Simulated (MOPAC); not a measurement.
# CaF (SMILES [F][Ca]) at PM6-D3H4

Aim: the vertical ionisation energy of CaF at PM6-D3H4, from 2 runs. 

The calculation is run with MOPAC 23.2.5.

13 further runs of the same task are left out: 13 set aside as unsound or not needed.

## (1) The structure to begin with

CaF has 2 atoms, charge 0, and is taken as a doublet. As SMILES, `[F][Ca]`. Geometry: optimised at PM6-D3H4.

Bond lengths: F1–Ca2 1.965 Å.

## (2) Vibrational wavenumbers at PM6-D3H4

Input file job.mop:

```
PM6-D3H4 FORCE UHF THERMO(200,600,200) DOUBLET THREADS=1 AUX(PRECISION=6)


F     -0.007815 1    -0.012026 1    -0.053509 1
Ca    -0.003955 1    -0.004771 1     1.911140 1
```

Run with:

```
$ mopac job.mop
```

job.out:

```text
MOPAC v23.2.5
PM6-D3H4 CALCULATION RESULTS
[...]
           Empirical Formula: F Ca  =     2 atoms
      MOLECULAR POINT GROUP   :   C*v
[...]
 DIPOLE           X         Y         Z       TOTAL
 POINT-CHG.     5.693     0.000     0.000     5.693
 HYBRID        -1.758     0.000     0.000     1.758
 SUM            3.935     0.000     0.000     3.935
          GRADIENT NORM =   0.00745
[...]
          ZERO POINT ENERGY       0.866 KCAL/MOL
[...]
 FREQUENCY           606.12         F 1 -- Ca2        +100.0% (100.0%)    100.0%
[...]
   TEMP. (K)   PARTITION FUNCTION   H.O.F.    ENTHALPY  HEAT CAPACITY ENTROPY
                                   KCAL/MOL   CAL/MOLE    CAL/K/MOL  CAL/K/MOL
 298.00  VIB.     0.1057D+01                    98.1278     1.0182     0.4387
         ROT.     0.6113D+03                   592.1869     1.9872    14.7361
         INT.     0.6459D+03                   690.3146     3.0054    15.1749
         TRA.     0.4390D+27                  1480.4672     4.9680    38.1469
         TOT.                      -66.445    2170.7818     7.9734    53.3218
 200.00  VIB.     0.1013D+01                    22.4235     0.4952     0.1377
         ROT.     0.4102D+03                   397.4409     1.9872    13.9437
[...]
           FORCE CONSTANT IN CARTESIAN COORDINATES (Millidynes/A)
    ATOM   CHEMICAL       X               Y               Z
   NUMBER   SYMBOL  FORCE CONSTANT  FORCE CONSTANT  FORCE CONSTANT
      1       F        2.789850        0.002226        0.002226
      2      Ca        2.789850        0.002226        0.002226
[...]
 * JOB ENDED NORMALLY *
[...]
```

Run time: 0.06 s. Hardware: 1 thread of Arm Neoverse N1, shared host.

## (3) The singlet cation: the energy at PM6-D3H4

Input file input.mop:

```
PM6-D3H4 DISP 1SCF CHARGE=1 AUX(PRECISION=6) THREADS=1
energy of CaF

F     -0.007815 +1    -0.012026 +1    -0.053509 +1
Ca    -0.003955 +1    -0.004771 +1     1.911140 +1
```

Run with:

```
$ mopac input.mop
```

input.out:

```text
MOPAC v23.2.5
PM6-D3H4 CALCULATION RESULTS
[...]
           Empirical Formula: F Ca  =     2 atoms
      MOLECULAR POINT GROUP   :   C*v
[...]
     SCF FIELD WAS ACHIEVED
[...]
                              SUM =         80.90281 KCAL/MOL = FINAL HEAT OF FORMATION
          TOTAL ENERGY            =       -483.13011 EV
          ELECTRONIC ENERGY       =       -560.62475 EV
          CORE-CORE REPULSION     =         77.49464 EV
          COSMO AREA              =         89.25 SQUARE ANGSTROMS
          COSMO VOLUME            =         77.00 CUBIC ANGSTROMS
          IONIZATION POTENTIAL    =         16.153870 EV
          HOMO LUMO ENERGIES (EV) =        -16.154 -6.375
          NO. OF FILLED LEVELS    =          4
          MOLECULAR WEIGHT        =         59.0784         POINT GROUP:  C*v
[...]
                             CARTESIAN COORDINATES
   1    F       -0.007815000    -0.012026000    -0.053509000
   2   Ca       -0.003955000    -0.004771000     1.911140000
           Empirical Formula: F Ca  =     2 atoms
      MOLECULAR POINT GROUP   :   C*v
[...]
              NET ATOMIC CHARGES AND DIPOLE CONTRIBUTIONS
  ATOM NO.   TYPE          CHARGE      No. of ELECS.   s-Pop       p-Pop
    1          F          -0.609432        7.6094     1.98093     5.62850
    2         Ca           1.609432        0.3906     0.14328     0.24729
 DIPOLE           X         Y         Z       TOTAL
 POINT-CHG.     0.017     0.032     8.786     8.786
 HYBRID         0.002     0.005     1.261     1.261
 SUM            0.020     0.037    10.046    10.046
[...]
 * JOB ENDED NORMALLY *
[...]
```

Wall time 0.04 s (1 thread of Arm Neoverse N1, shared host).

## (4) Summary of results

At PM6-D3H4:

| quantity | value |
| --- | --- |
| run 2, PM6-D3H4: heat of formation | -66.4 kcal/mol |
| run 2, PM6-D3H4: harmonic wavenumber | 606 cm⁻¹ |
| run 2, PM6-D3H4: zero-point energy | 3.6 kJ/mol |
| singlet cation: total energy | -17.75470 Eh |
| singlet cation: HOMO energy | -16.15 eV |
| singlet cation: LUMO energy | -6.38 eV |
| singlet cation: HOMO–LUMO gap | 9.78 eV |
| singlet cation: heat of formation | 80.9 kcal/mol |
| vertical ionisation energy (to the singlet cation) | 6.390 eV |

**Reading.** Removing an electron at fixed nuclei costs 6.39 eV (147 kcal/mol). The one mode (run 2, PM6-D3H4) is real, so the shape is a minimum at this level.
